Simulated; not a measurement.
# wB97X/cc-pVDZ run of BeH2 (SMILES [BeH2])

What is the electronic atomisation energy of BeH2 at wB97X/cc-pVDZ? 

The calculation is run with an electronic-structure code.

62 further runs of the same task are left out: 62 set aside as unsound or not needed.

### 1 The molecule

BeH2 has 3 atoms, charge 0, and is taken as a singlet. SMILES: `[BeH2]`. The shape comes from GFN2-xTB, which is rough for such elements, and wasn't checked as a minimum.

Bond lengths: Be1–H2 1.279 Å, Be1–H3 1.280 Å. Angles: H2–Be1–H3 179.9°.

### 2 A single-point energy at wB97X/cc-pVDZ

run.yaml

```yaml
crystal:
  periodic: [false, false, false]
  atoms:
    - symbol: Be
      position_ang: [0.000610, -0.000320, 0.000290]
    - symbol: H
      position_ang: [0.710620, 0.942160, 0.493580]
    - symbol: H
      position_ang: [-0.711220, -0.941840, -0.493870]
basis:
  gaussian:
    orbitals: cc-pVDZ
accuracy: high
hamiltonian:
  xc: {name: wB97X}
```

Run with:

```
dft run run.yaml --threads 1 --pin off --max-ram 2610MiB --events-out events.jsonl --progress --plain --runs-dir runs
```

What it wrote:

```text
Warning: RAYON_NUM_THREADS=1 ignored (pool sized by the plan → 1); use --threads N
Functional definition: wB97X
  name "wB97X"
  parameter omega = 0.3/bohr
  parameter cx = 0.157706
  parameter cx1 = 0.726479
  parameter cx2 = 1.04760
  parameter cx3 = -5.70635
  parameter cx4 = 13.2794
  parameter css1 = -4.33879
  parameter css2 = 18.2308
  parameter css3 = -31.7430
  parameter css4 = 17.2901
  parameter cos1 = 2.37031
  parameter cos2 = -11.3995
  parameter cos3 = 6.58405
  parameter cos4 = -3.78132
  exchange = spin_sum(e_x_unif_sr(omega)*poly(b97_u_x, 1 - cx, cx1, cx2, cx3, cx4)) + cx*exact_x_sr(omega)
      + exact_x_lr(omega)
  correlation = spin_sum(e_c_pw_same_spin*poly(b97_u_same, 1, css1, css2, css3, css4))
      + integral(e_c_pw_opposite_spin*poly(b97_u_opposite, 1, cos1, cos2, cos3, cos4))
435 factors; integrals over basis functions are off by at most 2.7e-9 eV
162 factors; integrals over basis functions are off by at most 2.5e-9 eV
mean field evaluation 1: about -432.3849 eV, gradient 6.6e0 eV
mean field evaluation 2: about -432.6020 eV, gradient 1.4e0 eV
mean field evaluation 4: about -432.6104 eV, gradient 1.5e0 eV
mean field evaluation 8: about -432.6244 eV, gradient 1.6e-3 eV
mean field evaluation 16: about -432.6244 eV, gradient 8.6e-8 eV
mean field -432.62443579 eV, -15.8986547720 hartree, gradient 8.6e-8 eV, S^2 0.000000; 0 other end points of the search recorded, 0 dependent functions left out
reference -432.62443316 eV, -15.8986546753 hartree; 3, 3 occupied and 21, 21 virtual orbitals, 435 factors
Total energy: -432.62443316 eV, -15.8986546753 hartree
```

It took 2.3 s on 1 thread of Arm Neoverse V1, shared host; peak memory 0.15 GiB.

### 3 The Be atom at the same level

molecule.yaml

```yaml
crystal:
  periodic: [false, false, false]
  atoms:
    - symbol: Be
      position_ang: [0.000000, 0.000000, 0.000000]
basis:
  gaussian:
    orbitals: cc-pVDZ
hamiltonian:
  xc: {name: wB97X}
accuracy: high
```

Run the same way, it converges to -14.66162 Eh (log not shown).

### 4 The H atom, same level

job.yaml

```yaml
crystal:
  periodic: [false, false, false]
  atoms:
    - {symbol: H, position_ang: [0.000000, 0.000000, 0.000000]}
basis:
  gaussian:
    orbitals: cc-pVDZ
magnetization:
  spin_polarized: true
  initial_magnetization: 1
hamiltonian:
  xc: {name: wB97X}
accuracy: high
```

Run the same way, it converges to -0.50060 Eh (log not shown).

### 5 Summary of results

Level: wB97X/cc-pVDZ.

| quantity | value |
| --- | --- |
| molecule: total energy | -15.89865 Eh |
| Be atom: total energy | -14.66162 Eh |
| H atom: total energy | -0.50060 Eh |
| H atom: ⟨S²⟩ | 0.750 |
| electronic atomisation energy | 6.417 eV |

What this shows: Taking the molecule apart into free atoms costs 6.42 eV (619 kJ/mol), before zero-point energy and without spin-orbit coupling.
